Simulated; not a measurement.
# KAg3Se2: one candidate structure, part 2 of 3

Where does KAg3Se2 go from the start given, LaAl3Pd2 type (P6/mmm, No. 191)?

DFT PBE, scalar-relativistic, plane waves, PAW. Earlier steps stand in the parts before.

### 3 Full relaxation

input.yaml

```yaml
crystal:
  lattice:
    - [6.0072292719, 0.0, 0.0]
    - [-3.0036146359, 5.2024131558, 0.0]
    - [0.0, 0.0, 4.6096389373]
  atoms:
    - { symbol: K, position: [0.0, 0.0, 0.0] }
    - { symbol: Ag, position: [0.5, 0.0, 0.5] }
    - { symbol: Ag, position: [0.5, 0.5, 0.5] }
    - { symbol: Ag, position: [0.0, 0.5, 0.5] }
    - { symbol: Se, position: [0.3333333333, 0.6666666667, 0.0] }
    - { symbol: Se, position: [0.6666666667, 0.3333333333, 0.0] }
basis:
  ecutwfc: 420
kpoints:
  mp_grid: { grid: [6, 6, 8] }
hamiltonian:
  xc: pbe
scf:
  occupations: { method: gaussian, width: 0.1 }
output:
  forces: true
  stress: true
  eigenvalues: true
relax:
  adjacent_minimum: "off"
  f_tol: 0.01
  max_steps: 80
  cell: { stress_tol: 0.05 }
```

The run is started by

```console
$ dft run input.yaml --threads 1 --pin off --max-ram 2560MiB --backend cpu --events-out ev --progress --plain --runs-dir out
```

Log:

```text
Warning: RAYON_NUM_THREADS=1 ignored (pool sized by the plan → 1); use --threads N
Engine: dft, aarch64-unknown-linux-gnu
Pseudopotentials: kind: paw
Pseudopotential: K, paw, valence charge 9, recommended cutoff 420 eV (normal), K.paw
Pseudopotential: Ag, paw, valence charge 19, recommended cutoff 420 eV (normal), Ag.paw
Pseudopotential: Se, paw, valence charge 16, recommended cutoff 420 eV (normal), Se.paw
Functional definition: PBE
  parameter kappa = 0.804
  parameter beta = 0.06672455060314922
  exchange = pbe_x(kappa = kappa, mu = beta*pi^2/3)
  correlation = pbe_c(beta = beta)
Crystal: 6 atoms, lattice volume = 144.061 Å³
Basis set: ecut = 420 eV, 2841 PW (Γ), exchange–correlation on 90×90×64 points (8 copies of the dense FFT grid, shifted against one another)
Bands: 59, of which v1, the nominal top of the filled ones, is band 49 counted from 1 (48 counted from 0)
Symmetry: 24 space group operations
Space group: P6/mmm (ITA 191), of the structure as read, at distance tolerance 5.2e-5 Å
k-points: 35 of 288
Non-local potential: K, projectors of the file, l = 0: 3, l = 1: 2, l = 2: 2
Non-local potential: Ag, projectors of the file, l = 0: 3, l = 1: 2, l = 2: 2, l = 3: 1
Non-local potential: Se, projectors of the file, l = 0: 2, l = 1: 2, l = 2: 3, l = 3: 1
PAW form: soft (Blöchl's): semilocal exchange-correlation on the pseudo side does not see the compensation charge
PAW one-centre angular grid: K, 110 points (default); XC on 64 Gauss nodes
PAW one-centre angular grid: Ag, 590 points (default); XC on 64 Gauss nodes
PAW one-centre angular grid: Se, 590 points (default); XC on 64 Gauss nodes
Initial density: superposition of atomic densities (neutral atoms: chi_scale 0, normalization atom), corrected by the library's trained network
Initial wavefunctions: pseudopotential atomic-orbital guess
Functional: x = pbe(κ = 0.804, μ = 0.2195149727645171), c = pbe(β = 0.06672455060314922)
SCF iter   1: F=—  HF=-35248.549828 eV  |F-HF|=—  |Δ(HF+E_count)|=         —  Δρ=1.60e-3  dr2=2.95e-3  ethr=1.77e-3  ⟨swp⟩=5.9  Hψ=6943  notcnv=0  defer=30
preconditioner: auto → LDOS  [metal: Δε(μ)=0.013 eV  Ē_g=10.037 eV  σ=0.100 eV  W_gap=0.08  n_scr=44 (ndim 8)  ℏωp=22.3 eV  f_vac=0.076  D(μ)=3.12/eV (n_scr^D=20)  β→1.0]
SCF iter   2: F=—  HF=-35248.551489 eV  |F-HF|=—  |Δ(HF+E_count)|=   1.66e-3  Δρ=8.72e-4  dr2=8.39e-4  ethr=3.01e-6  ⟨swp⟩=2.1  Hψ=4037  notcnv=0  defer=40
SCF iter   3: F=—  HF=-35248.551320 eV  |F-HF|=—  |Δ(HF+E_count)|=   1.69e-4  Δρ=3.51e-4  dr2=1.56e-4  ethr=8.56e-7  ⟨swp⟩=2.0  Hψ=3645  notcnv=0  defer=40
SCF iter   4: F=—  HF=-35248.551291 eV  |F-HF|=—  |Δ(HF+E_count)|=   2.88e-5  Δρ=5.63e-5  dr2=5.92e-6  ethr=1.59e-7  ⟨swp⟩=2.0  Hψ=2566  notcnv=0  defer=40
SCF iter   5: F=—  HF=-35248.551260 eV  |F-HF|=—  |Δ(HF+E_count)|=   3.14e-5  Δρ=1.26e-5  dr2=7.69e-7  ethr=6.04e-9  ⟨swp⟩=2.0  Hψ=3226  notcnv=0  defer=40
SCF iter   6: F=-35248.551260 eV  HF=-35248.551260 eV  |F-HF|=4.97e-8  |Δ(HF+E_count)|=   2.97e-8  Δρ=5.00e-6  dr2=6.05e-8  ethr=1.02e-10  ⟨swp⟩=9.5  Hψ=9299  notcnv=0
SCF 1 converged in 6 iterations: F = -35248.551260 eV  dr2 = 6.05e-8
relax step   1: F+E_penalty+E_count = -35248.55125968 eV  Δ(F+E_penalty+E_count) = +0.000e0 eV  max|allowed force component| = 6.322e-17 eV/Å  Δτ_max = 0.0000 Å  P = -0.168 GPa  Ω = 144.061 Å³  (6 SCF iters, dr2 threshold 1.00e-7 eV, accepted)
Crystal: 6 atoms, lattice volume = 144.193 Å³
Basis set: ecut = 420 eV, 2793 PW (Γ), exchange–correlation on 90×90×64 points (8 copies of the dense FFT grid, shifted against one another)
Initial density: handed on by an earlier stage of this run
Initial wavefunctions: those handed on with the density
iter 1 solved again at ethr=2.01e-5 eV; its pass at ethr=3.10e-3 eV (dr2=1.97e-2 eV) is discarded
SCF iter   1: F=—  HF=-35248.779574 eV  |F-HF|=—  |Δ(HF+E_count)|=         —  Δρ=2.86e-3  dr2=1.98e-2  ethr=2.01e-5  ⟨swp⟩=2.2  Hψ=12154  notcnv=0
preconditioner: auto → LDOS  [metal: Δε(μ)=0.006 eV  Ē_g=10.097 eV  σ=0.100 eV  W_gap=0.04  n_scr=44 (ndim 8)  ℏωp=22.3 eV  f_vac=0.080  D(μ)=3.38/eV (n_scr^D=26)  β→1.0]
SCF iter   2: F=—  HF=-35248.776060 eV  |F-HF|=—  |Δ(HF+E_count)|=   3.51e-3  Δρ=1.45e-3  dr2=2.51e-3  ethr=2.01e-5  ⟨swp⟩=2.0  Hψ=2891  notcnv=0
SCF iter   3: F=—  HF=-35248.775903 eV  |F-HF|=—  |Δ(HF+E_count)|=   1.58e-4  Δρ=9.99e-4  dr2=1.34e-3  ethr=2.56e-6  ⟨swp⟩=2.0  Hψ=3779  notcnv=0
SCF iter   4: F=—  HF=-35248.775513 eV  |F-HF|=—  |Δ(HF+E_count)|=   3.89e-4  Δρ=1.40e-4  dr2=2.88e-5  ethr=1.37e-6  ⟨swp⟩=2.0  Hψ=3625  notcnv=0
SCF iter   5: F=—  HF=-35248.775527 eV  |F-HF|=—  |Δ(HF+E_count)|=   1.34e-5  Δρ=1.64e-5  dr2=3.24e-7  ethr=6.12e-10  ⟨swp⟩=7.2  Hψ=11865  notcnv=0
SCF iter   6: F=-35248.775527 eV  HF=-35248.775527 eV  |F-HF|=6.64e-9  |Δ(HF+E_count)|=   3.54e-7  Δρ=5.12e-6  dr2=5.48e-8  ethr=3.30e-10  ⟨swp⟩=2.7  Hψ=7313  notcnv=0
SCF 2 converged in 6 iterations: F = -35248.775527 eV  dr2 = 5.48e-8
relax step   2: F+E_penalty+E_count = -35248.77552701 eV  Δ(F+E_penalty+E_count) = -2.243e-1 eV  max|allowed force component| = 7.556e-17 eV/Å  Δτ_max = 0.0000 Å  P = +0.450 GPa  Ω = 144.193 Å³  energy of the carried Pulay correction = -5.677e-6 eV  (6 SCF iters, dr2 threshold 6.00e-7 eV, accepted)
Crystal: 6 atoms, lattice volume = 148.189 Å³
Basis set: ecut = 420 eV, 2929 PW (Γ), exchange–correlation on 90×90×64 points (8 copies of the dense FFT grid, shifted against one another)
iter 1 solved again at ethr=4.68e-5 eV; its pass at ethr=3.10e-3 eV (dr2=4.58e-2 eV) is discarded
SCF iter   1: F=—  HF=-35248.897360 eV  |F-HF|=—  |Δ(HF+E_count)|=         —  Δρ=4.16e-3  dr2=4.61e-2  ethr=4.68e-5  ⟨swp⟩=2.1  Hψ=12959  notcnv=0
preconditioner: auto → LDOS  [metal: Δε(μ)=0.033 eV  Ē_g=10.036 eV  σ=0.100 eV  W_gap=0.18  n_scr=44 (ndim 8)  ℏωp=22.0 eV  f_vac=0.096  D(μ)=1.91/eV (n_scr^D=8)  β→1.0]
SCF iter   2: F=—  HF=-35248.890810 eV  |F-HF|=—  |Δ(HF+E_count)|=   6.55e-3  Δρ=3.92e-3  dr2=2.30e-2  ethr=4.68e-5  ⟨swp⟩=3.2  Hψ=3415  notcnv=0
SCF iter   3: F=—  HF=-35248.885213 eV  |F-HF|=—  |Δ(HF+E_count)|=   5.60e-3  Δρ=1.04e-3  dr2=1.75e-3  ethr=2.35e-5  ⟨swp⟩=2.0  Hψ=3711  notcnv=0
SCF iter   4: F=—  HF=-35248.884699 eV  |F-HF|=—  |Δ(HF+E_count)|=   5.14e-4  Δρ=1.71e-4  dr2=5.53e-5  ethr=1.79e-6  ⟨swp⟩=2.0  Hψ=3644  notcnv=0
SCF iter   5: F=—  HF=-35248.884705 eV  |F-HF|=—  |Δ(HF+E_count)|=   6.89e-6  Δρ=2.90e-5  dr2=1.89e-6  ethr=5.65e-8  ⟨swp⟩=2.0  Hψ=3689  notcnv=0
SCF iter   6: F=-35248.884707 eV  HF=-35248.884707 eV  |F-HF|=8.94e-8  |Δ(HF+E_count)|=   1.14e-6  Δρ=6.43e-6  dr2=7.96e-8  ethr=6.12e-10  ⟨swp⟩=9.0  Hψ=11037  notcnv=0
SCF 3 converged in 6 iterations: F = -35248.884707 eV  dr2 = 7.96e-8
relax step   3: F+E_penalty+E_count = -35248.88470672 eV  Δ(F+E_penalty+E_count) = -1.092e-1 eV  max|allowed force component| = 5.397e-17 eV/Å  Δτ_max = 0.0000 Å  P = +0.427 GPa  Ω = 148.189 Å³  energy of the carried Pulay correction = -7.110e-4 eV  (6 SCF iters, dr2 threshold 6.00e-7 eV, accepted)
Crystal: 6 atoms, lattice volume = 150.593 Å³
iter 1 solved again at ethr=3.97e-6 eV; its pass at ethr=3.10e-3 eV (dr2=3.89e-3 eV) is discarded
SCF iter   1: F=—  HF=-35248.887490 eV  |F-HF|=—  |Δ(HF+E_count)|=         —  Δρ=1.09e-3  dr2=3.92e-3  ethr=3.97e-6  ⟨swp⟩=2.9  Hψ=10721  notcnv=0
preconditioner: auto → LDOS  [metal: Δε(μ)=0.044 eV  Ē_g=9.934 eV  σ=0.100 eV  W_gap=0.24  n_scr=44 (ndim 8)  ℏωp=21.8 eV  f_vac=0.107  D(μ)=2.06/eV (n_scr^D=8)  β→1.0]
SCF iter   2: F=—  HF=-35248.886823 eV  |F-HF|=—  |Δ(HF+E_count)|=   6.68e-4  Δρ=1.21e-3  dr2=1.97e-3  ethr=3.97e-6  ⟨swp⟩=2.0  Hψ=3692  notcnv=0
SCF iter   3: F=—  HF=-35248.886321 eV  |F-HF|=—  |Δ(HF+E_count)|=   5.02e-4  Δρ=2.56e-4  dr2=1.07e-4  ethr=2.01e-6  ⟨swp⟩=2.0  Hψ=3693  notcnv=0
SCF iter   4: F=—  HF=-35248.886300 eV  |F-HF|=—  |Δ(HF+E_count)|=   2.07e-5  Δρ=2.99e-5  dr2=2.40e-6  ethr=1.09e-7  ⟨swp⟩=2.0  Hψ=3528  notcnv=0
SCF iter   5: F=-35248.886301 eV  HF=-35248.886301 eV  |F-HF|=8.29e-9  |Δ(HF+E_count)|=   9.41e-8  Δρ=7.27e-6  dr2=1.29e-7  ethr=4.81e-10  ⟨swp⟩=9.4  Hψ=11556  notcnv=0
SCF 4 converged in 5 iterations: F = -35248.886301 eV  dr2 = 1.29e-7
relax step   4: F+E_penalty+E_count = -35248.88630051 eV  Δ(F+E_penalty+E_count) = -1.594e-3 eV  max|allowed force component| = 3.547e-17 eV/Å  Δτ_max = 0.0000 Å  P = -0.188 GPa  Ω = 150.593 Å³  energy of the carried Pulay correction = -1.132e-3 eV  (5 SCF iters, dr2 threshold 4.72e-7 eV, accepted)
Crystal: 6 atoms, lattice volume = 150.030 Å³
iter 1 solved again at ethr=1.33e-7 eV; its pass at ethr=3.10e-3 eV (dr2=1.30e-4 eV) is discarded
SCF iter   1: F=—  HF=-35248.886875 eV  |F-HF|=—  |Δ(HF+E_count)|=         —  Δρ=2.18e-4  dr2=1.33e-4  ethr=1.33e-7  ⟨swp⟩=3.5  Hψ=10446  notcnv=0
preconditioner: auto → LDOS  [metal: Δε(μ)=0.035 eV  Ē_g=9.927 eV  σ=0.100 eV  W_gap=0.20  n_scr=44 (ndim 8)  ℏωp=21.9 eV  f_vac=0.107  D(μ)=2.33/eV (n_scr^D=8)  β→1.0]
SCF iter   2: F=—  HF=-35248.886859 eV  |F-HF|=—  |Δ(HF+E_count)|=   1.55e-5  Δρ=2.20e-4  dr2=5.93e-5  ethr=1.33e-7  ⟨swp⟩=2.0  Hψ=3712  notcnv=0
SCF iter   3: F=—  HF=-35248.886844 eV  |F-HF|=—  |Δ(HF+E_count)|=   1.47e-5  Δρ=5.21e-5  dr2=3.89e-6  ethr=6.05e-8  ⟨swp⟩=2.0  Hψ=3739  notcnv=0
SCF iter   4: F=-35248.886843 eV  HF=-35248.886843 eV  |F-HF|=3.26e-8  |Δ(HF+E_count)|=   1.10e-6  Δρ=5.79e-6  dr2=8.37e-8  ethr=2.28e-10  ⟨swp⟩=6.6  Hψ=12437  notcnv=0
SCF 5 converged in 4 iterations: F = -35248.886843 eV  dr2 = 8.37e-8
relax step   5: F+E_penalty+E_count = -35248.88684326 eV  Δ(F+E_penalty+E_count) = -5.427e-4 eV  max|allowed force component| = 1.295e-16 eV/Å  Δτ_max = 0.0000 Å  P = -0.001 GPa  Ω = 150.030 Å³  energy of the carried Pulay correction = -1.033e-3 eV  (4 SCF iters, dr2 threshold 2.23e-7 eV, accepted)
Basis set: ecut = 420 eV, 2929 PW (Γ), exchange–correlation on 90×90×60 points (8 copies of the dense FFT grid, shifted against one another)
Initial wavefunctions: pseudopotential atomic-orbital guess (no wavefunctions were taken with the density)
iter 1 solved again at ethr=1.18e-7 eV; its pass at ethr=3.10e-3 eV (dr2=1.15e-4 eV) is discarded
SCF iter   1: F=—  HF=-35248.874146 eV  |F-HF|=—  |Δ(HF+E_count)|=         —  Δρ=7.88e-4  dr2=3.95e-5  ethr=1.18e-7  ⟨swp⟩=3.0  Hψ=12069  notcnv=0
preconditioner: auto → LDOS  [metal: Δε(μ)=0.036 eV  Ē_g=9.934 eV  σ=0.100 eV  W_gap=0.20  n_scr=44 (ndim 8)  ℏωp=21.9 eV  f_vac=0.108  D(μ)=2.27/eV (n_scr^D=8)  β→1.0]
SCF iter   2: F=—  HF=-35248.887388 eV  |F-HF|=—  |Δ(HF+E_count)|=   1.32e-2  Δρ=1.02e-4  dr2=2.64e-5  ethr=4.03e-8  ⟨swp⟩=2.1  Hψ=3023  notcnv=0
SCF iter   3: F=—  HF=-35248.887358 eV  |F-HF|=—  |Δ(HF+E_count)|=   2.96e-5  Δρ=4.73e-5  dr2=2.04e-6  ethr=2.70e-8  ⟨swp⟩=2.0  Hψ=2803  notcnv=0
SCF iter   4: F=—  HF=-35248.887372 eV  |F-HF|=—  |Δ(HF+E_count)|=   1.42e-5  Δρ=2.32e-5  dr2=9.48e-7  ethr=2.09e-9  ⟨swp⟩=2.0  Hψ=3778  notcnv=0
SCF iter   5: F=—  HF=-35248.887375 eV  |F-HF|=—  |Δ(HF+E_count)|=   2.36e-6  Δρ=8.14e-6  dr2=1.55e-7  ethr=9.67e-10  ⟨swp⟩=2.1  Hψ=2659  notcnv=0
SCF iter   6: F=—  HF=-35248.887375 eV  |F-HF|=—  |Δ(HF+E_count)|=   3.41e-7  Δρ=1.27e-6  dr2=3.77e-9  ethr=1.58e-10  ⟨swp⟩=2.0  Hψ=2968  notcnv=0
SCF iter   7: F=—  HF=-35248.887375 eV  |F-HF|=—  |Δ(HF+E_count)|=   1.59e-8  Δρ=2.79e-7  dr2=1.38e-10  ethr=3.84e-12  ⟨swp⟩=2.0  Hψ=2984  notcnv=0
SCF iter   8: F=-35248.887375 eV  HF=-35248.887375 eV  |F-HF|=0.00e0  |Δ(HF+E_count)|=  2.84e-10  Δρ=5.54e-8  dr2=7.36e-12  ethr=1.00e-12  ⟨swp⟩=4.4  Hψ=6935  notcnv=0
SCF 6 converged in 8 iterations: F = -35248.887375 eV  dr2 = 7.36e-12
relax step   6: F+E_penalty+E_count = -35248.88737494 eV  Δ(F+E_penalty+E_count) = -5.317e-4 eV  max|allowed force component| = 1.480e-16 eV/Å  Δτ_max = 0.0000 Å  P = +0.004 GPa  Ω = 150.030 Å³  stress off target by 7.22e-3 GPa  SCF on the basis re-selected at this cell (its energy is not comparable with the rows above)  (8 SCF iters)
basis re-selected at this cell: Δ(F+E_penalty+E_count) = -5.317e-4 eV, ΔP = +0.005 GPa vs the last step (what re-selecting the basis moved, of the pressure what is left beyond the Pulay correction that the steps carried, after the strain that the cell walked since its last selection, with what the two solves' SCF thresholds leave and, on support functions, any second-order correction that the steps lacked; it is no measure of the basis error at this ecutwfc). The dense FFT grid was sized anew with the basis: this SCF ran on 45×45×30 points, the steps before it on 45×45×32, so part of this shift can come from that change (see relax.cell in the input reference). This SCF's stress stands 7.22e-3 GPa from its target on what of the cell is left free (relax.cell.stress_tol is 5.00e-2 GPa) and its largest allowed force component is 1.48e-16 eV/Å (relax.f_tol is 1.00e-2 eV/Å): within both
SCF converged after 8 iterations
Free energy (F): -35248.887375 eV
Harris-Foulkes:  -35248.887375 eV  (|F-HF|=0.00e0)
Internal energy: -35248.875907 eV  (E = F + TS)
E sigma→0 (E₀):  -35248.881641 eV
Entropy (-TS):   -0.011468 eV (-1.911 meV/atom)
Fermi energy:    9.711029 eV
--- Per-component energies (eV) ---
  E_band       = -1915.190494
  E_kinetic    = 2071.841217
  E_local      = -15718.681911  (includes V_loc(G=0)·N_el)
  E_nonlocal   = -933.106469
  E_hartree    = 7279.886942
  E_xc         = -895.336480
  E_vxc        = -1061.963954  (∫ρ·V_xc dr)
  E_paw        = -16315.123789  (= ΣΔE_a)
  E_vpaw       = -833.053347  (= ΣTr[D̂ρ^β])
  E_aug_tail   = -0.000213  (compensation charges beyond the density's cutoff)
  E_ewald      = -10738.355205
  E_smearing   = -0.011468  (= −TS)
  E_closure    = -0.000000  (closes the sum)
  Σ components = -35248.887375   (vs F -35248.887375, Δ=0.00e0)
--- Forces (eV/Å), atoms counted from 1 ---
  atom   1  K     -0.00000000    -0.00000000     0.00000000
  atom   2  Ag    -0.00000000     0.00000000     0.00000000
  atom   3  Ag    -0.00000000    -0.00000000     0.00000000
  atom   4  Ag     0.00000000    -0.00000000     0.00000000
  atom   5  Se     0.00000000    -0.00000000     0.00000000
  atom   6  Se    -0.00000000     0.00000000     0.00000000
  max |Σ_I F_I| component: 9.25e-18 eV/Å
--- Stress (GPa, compression-positive) ---
        0.007218       0.000000       0.000000
        0.000000       0.007218       0.000000
        0.000000       0.000000      -0.002445
  P = ⅓ Tr σ = 0.0040 GPa (0.040 kbar)
--- Band table (eV; the first three rows and the last of 35) ---
  k-point 0: bands = ["-82.1322", "-82.1307", "-82.1307", "-45.6861", "-45.6861", "-45.6755", "-45.6230", "-45.6004", "-45.5977", "-45.5977", "-45.5965", "-45.5965", "-38.0334", "-38.0330", "-38.0050", "-38.0050", "-38.0049", "-38.0049", "-37.9174", "-37.9174", "-37.9171", "-37.9171", "-21.4459", "-4.9729", "-4.9025", "-4.9025", "-3.7434", "-2.8711", "3.7190", "4.0786", "4.0786", "4.5364", "4.9269", "4.9269", "5.0971", "5.2617", "5.2617", "5.7089", "5.7089", "5.7374", "5.7452", "5.7452", "6.2316", "6.8757", "7.4109", "7.4109", "7.4782", "7.4782", "8.6060", "10.7017", "12.6151", "12.8282", "12.8282", "13.5859", "14.8672", "15.0820", "15.0820", "15.9719", "15.9719"]
  k-point 1: bands = ["-82.1322", "-82.1307", "-82.1307", "-45.6861", "-45.6861", "-45.6755", "-45.6229", "-45.6005", "-45.5978", "-45.5978", "-45.5965", "-45.5965", "-38.0334", "-38.0330", "-38.0050", "-38.0050", "-38.0049", "-38.0049", "-37.9174", "-37.9174", "-37.9171", "-37.9171", "-21.4449", "-4.9915", "-4.9005", "-4.9005", "-3.6810", "-2.8832", "3.8587", "4.2010", "4.2010", "4.3673", "4.9434", "4.9434", "5.1101", "5.1250", "5.1250", "5.6758", "5.6758", "5.7273", "5.7489", "5.7489", "6.2319", "6.2823", "7.4050", "7.4050", "7.7003", "7.7003", "9.4757", "9.6953", "12.6641", "12.6641", "13.7815", "13.8249", "13.8249", "13.9063", "14.7400", "16.2694", "16.2694"]
  k-point 2: bands = ["-82.1322", "-82.1307", "-82.1307", "-45.6861", "-45.6861", "-45.6755", "-45.6229", "-45.6008", "-45.5980", "-45.5980", "-45.5965", "-45.5965", "-38.0333", "-38.0330", "-38.0050", "-38.0050", "-38.0049", "-38.0049", "-37.9174", "-37.9174", "-37.9171", "-37.9171", "-21.4425", "-5.0358", "-4.8956", "-4.8956", "-3.5204", "-2.9119", "3.8009", "4.2690", "4.5276", "4.5276", "4.8587", "4.8587", "5.0120", "5.0120", "5.1389", "5.6222", "5.6222", "5.7029", "5.7596", "5.7596", "5.8109", "6.2328", "7.1611", "7.1611", "8.2715", "8.3728", "8.3728", "10.7799", "12.1848", "12.1848", "12.4577", "12.4577", "14.2379", "14.9897", "15.6356", "16.4615", "16.4615"]
  k-point 34: bands = ["-82.1314", "-82.1314", "-82.1307", "-45.6854", "-45.6807", "-45.6807", "-45.6098", "-45.6098", "-45.5997", "-45.5997", "-45.5983", "-45.5971", "-38.0331", "-38.0331", "-38.0051", "-38.0050", "-38.0050", "-38.0048", "-37.9175", "-37.9173", "-37.9173", "-37.9170", "-21.4390", "-5.0950", "-4.9012", "-4.9012", "-3.0880", "-3.0880", "3.8337", "3.8337", "4.7122", "4.8973", "4.8973", "4.9672", "5.0383", "5.3116", "5.3116", "5.5661", "5.6428", "5.6428", "5.6649", "5.6649", "5.8898", "5.9979", "5.9979", "6.6897", "8.2504", "8.2504", "9.0892", "9.7870", "11.6573", "11.6573", "14.1197", "14.2696", "14.6498", "14.6498", "15.8539", "15.8539", "16.5320"]
--- Relaxed structure (5 steps of the walk, 5 accepted, 1 SCFs on fresh bases) ---
  F+E_penalty+E_count = -35248.88737494 eV   max|allowed force component| = 1.480e-16 eV/Å   (the final SCF, on the basis selected at the relaxed cell)
  cell:  # Å, volume = 150.0298 Å³
    - [6.454726986193957, -3.10182277617399e-11, 0.0]
    - [-3.2273634930701167, 5.589957544552444, 0.0]
    - [0.0, 0.0, 4.158064964877201]
  atoms:
    - { symbol: K, position: [1.7238564388349168e-35, 2.458355027546047e-35, 0.0] }
    - { symbol: Ag, position: [0.5000000000000001, 0.0, 0.5] }
    - { symbol: Ag, position: [0.5000000000000001, 0.5000000000000001, 0.5] }
    - { symbol: Ag, position: [2.7755575615628914e-17, 0.5000000000000001, 0.5] }
    - { symbol: Se, position: [0.33333333333333337, 0.6666666666666669, 0.0] }
    - { symbol: Se, position: [0.666666666666667, 0.33333333333333337, 0.0] }
```

Wall time 1.8 min (1 thread of Arm Neoverse V2, shared host); peak memory 0.55 GiB.

Step by step:

```csv
step,E - E(step 1) (eV/cell),largest force component (eV/Å),pressure (GPa),volume (Å³)
1,0.0000,0.0000,-0.17,144.06
2,-0.2243,0.0000,0.45,144.19
3,-0.3334,0.0000,0.43,148.19
4,-0.3350,0.0000,-0.19,150.59
5,-0.3356,0.0000,0.00,150.03
6,-0.3361,0.0000,0.00,150.03
```

Step 1 is the start. Step 6 repeats the geometry before it on a plane-wave basis chosen anew for that cell, so its energy need not be comparable with the rows above.

|  | before | after | change |
| --- | --- | --- | --- |
| a (Å) | 6.007 | 6.455 | +7.4 % |
| b (Å) | 6.007 | 6.455 | +7.4 % |
| c (Å) | 4.610 | 4.158 | -9.8 % |
| volume (Å³/atom) | 24.01 | 25.00 | +4.1 % |
| shortest distance (Å) | 2.884 | 2.792 | -3.2 % |
| space group (0.01 Å) | P6/mmm | P6/mmm | same |

Forces and stress were held to the start's 24 operations: a distortion of lower symmetry was not tested.

### 4 A further run, with the input changed

input.yaml

```yaml
crystal:
  lattice:
    - [6.4547269862, 0.0, 0.0]
    - [-3.2273634931, 5.5899575446, 0.0]
    - [0.0, 0.0, 4.1580649649]
  atoms:
    - { symbol: K, position: [0.0, 0.0, 0.0] }
    - { symbol: Ag, position: [0.5, 0.0, 0.5] }
    - { symbol: Ag, position: [0.5, 0.5, 0.5] }
    - { symbol: Ag, position: [0.0, 0.5, 0.5] }
    - { symbol: Se, position: [0.3333333333, 0.6666666667, 0.0] }
    - { symbol: Se, position: [0.6666666667, 0.3333333333, 0.0] }
basis:
  ecutwfc: 420
kpoints:
  mp_grid: { grid: [6, 6, 8] }
hamiltonian:
  xc: pbe
scf:
  max_iter: 50
output:
  forces: true
  eigenvalues: true
  stress: true
```

The run is started by

```console
$ dft run input.yaml --threads 1 --pin off --max-ram 2560MiB --backend cpu --events-out ev --progress --plain --runs-dir out
```

Log:

```text
Error: YAML parse error: `scf.occupations.method` is required: fixed only where the cell keeps a band gap throughout the run, explicit beside scf.occupations.values (under evaluate: without them), else a smearing such as fermi_dirac (scf.occupations.width is optional; its entry in the input reference gives the default)
```

Wall time 0.02 s (1 thread of Arm Neoverse V2, shared host); peak memory 0.021 GiB.

### 5 Why it ended so

Nothing was computed: the input was turned down at the start. It says: «`scf.occupations.method` is required: fixed only where the cell keeps a band gap throughout the run, explicit beside scf.occupations.values (under evaluate: without them) ...»


Remedy: set scf.occupations.method to gaussian and scf.occupations.width to 0.1.

(Continued in part 3 of 3.)
